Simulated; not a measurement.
# CH5FOSi: rigid scan of one bond length in Python

Aim: a rigid scan of one bond length, for CH5FOSi, run from a script.

All numbers are computed with the Python package of the program. Level of theory: CAM-B3LYP/def2-SVP.

## (1) Starting point

Bond lengths: C1–O2 1.403 Å, O2–Si3 1.637 Å, Si3–F4 1.660 Å, C1–H5 1.090 Å, C1–H6 1.172 Å, C1–H7 1.103 Å, Si3–H8 1.435 Å, Si3–H9 1.551 Å. Angles: C1–O2–Si3 115.8°, O2–C1–H5 114.1°, O2–C1–H6 105.8°, O2–C1–H7 113.9°, H5–C1–H6 104.7°, H5–C1–H7 112.7°, H6–C1–H7 104.4°, O2–Si3–F4 109.5°, O2–Si3–H8 112.9°, O2–Si3–H9 109.1°, F4–Si3–H8 110.5°, F4–Si3–H9 105.8°, H8–Si3–H9 108.8°.

No structure file is read: the coordinates are typed or built in the script.

## (2) The script

The input, scan.py:

```python
'''Potential curve of CH5FOSi along one bond.'''

import dft as az
from ase import Atoms
import numpy as np

atoms = Atoms(['C', 'O', 'Si', 'F', 'H', 'H', 'H', 'H', 'H'], positions=[
    (-0.2302, 1.0725, -0.664),
    (-0.8705, 0.0798, 0.0937),
    (0.0977, -1.1, 0.6864),
    (1.1764, -1.5725, -0.483),
    (0.1819, 0.7154, -1.6074),
    (-1.0708, 1.8283, -0.9734),
    (0.487, 1.6816, -0.089),
    (-0.6369, -2.2308, 1.1774),
    (0.9538, -0.5205, 1.8422),
])
ch5fosi = az.Crystal.molecule_from_ase(atoms)

symbols = [site.symbol for site in ch5fosi.cartesian_sites]
start = np.array([site.position_ang for site in ch5fosi.cartesian_sites])
axis = (start[3] - start[2]) / np.linalg.norm(start[3] - start[2])
moving = [3]
lengths, energies = [1.46, 1.527, 1.593, 1.66, 1.726, 1.792, 1.859, 1.958], []
for length in lengths:
    xyz = start.copy()
    xyz[moving] += (length - np.linalg.norm(start[3] - start[2])) * axis
    point = az.Crystal.molecule()
    for symbol, place in zip(symbols, xyz):
        point = point.atom(symbol, place.tolist())
    calc = (
        point.calculation()
        .basis(gaussian='def2-SVP')
        .functional('cam_b3lyp')
    )
    summary = calc.run().report
    energies.append(summary['free_energy_ev'])
    print(f'r = {length:6.3f} A  E = {energies[-1]:.5f} eV  <S^2> = {abs(summary["mean_field"]["state"]["spin_squared"]):.3f}')

# quartic fit about the minimum
fit = np.polynomial.Polynomial.fit(lengths, np.array(energies) - min(energies), 4).convert()
roots = [r.real for r in fit.deriv().roots() if abs(r.imag) < 1e-9 and fit.deriv(2)(r.real) > 0]
r_e = min(roots, key=lambda r: abs(r - lengths[int(np.argmin(energies))]))
print(f'minimum of the fit at {r_e:.4f} A, force constant {fit.deriv(2)(r_e):.2f} eV/A^2')
```

## (3) Launch

Run with:

```sh
$ python scan.py
```

Output:

```text
r =  1.460 A  E = -13752.63717 eV  <S^2> = 0.000
r =  1.527 A  E = -13753.05228 eV  <S^2> = 0.000
r =  1.593 A  E = -13753.21284 eV  <S^2> = 0.000
r =  1.660 A  E = -13753.19701 eV  <S^2> = 0.000
r =  1.726 A  E = -13753.05773 eV  <S^2> = 0.000
r =  1.792 A  E = -13752.83395 eV  <S^2> = 0.000
r =  1.859 A  E = -13752.54926 eV  <S^2> = 0.000
r =  1.958 A  E = -13752.06684 eV  <S^2> = 0.000
minimum of the fit at 1.6187 A, force constant 35.50 eV/A^2
```

Wall time 19 s (1 thread of Arm Neoverse V1, shared host); peak memory 0.25 GiB.

Lines on the test bed's own set-up are left out of the output.

## (4) The engine's runs

One row for each of the 8 runs:

```tsv
run	distance (Å)	energy from run 3 (eV)	SCF cycles	CPU time (s)
1	1.46	0.5757	14	2.2
2	1.53	0.1606	14	2.1
3	1.59	0.0000	14	2.1
4	1.66	0.0158	14	2.1
5	1.73	0.1551	14	2.3
6	1.79	0.3789	14	2.1
7	1.86	0.6636	14	2.4
8	1.96	1.1460	16	2.7
```

## (5) Outcome

```
                        quantity     value
bond length at the fit's minimum  1.6187 Å
                   runs compared         8
                 range of energy  1.146 eV
      lowest point, distance (Å)      1.59
```

**Reading.** The lowest point, at 1.59, lies inside the range. The ends stand 0.576 and 1.15 eV above it. Notes:
- The rest of the molecule is held rigid at a force-field or estimated start geometry, and the basis set is modest; single-reference methods fail as a bond breaks.
- The orbitals are restricted, so S² is zero by construction.
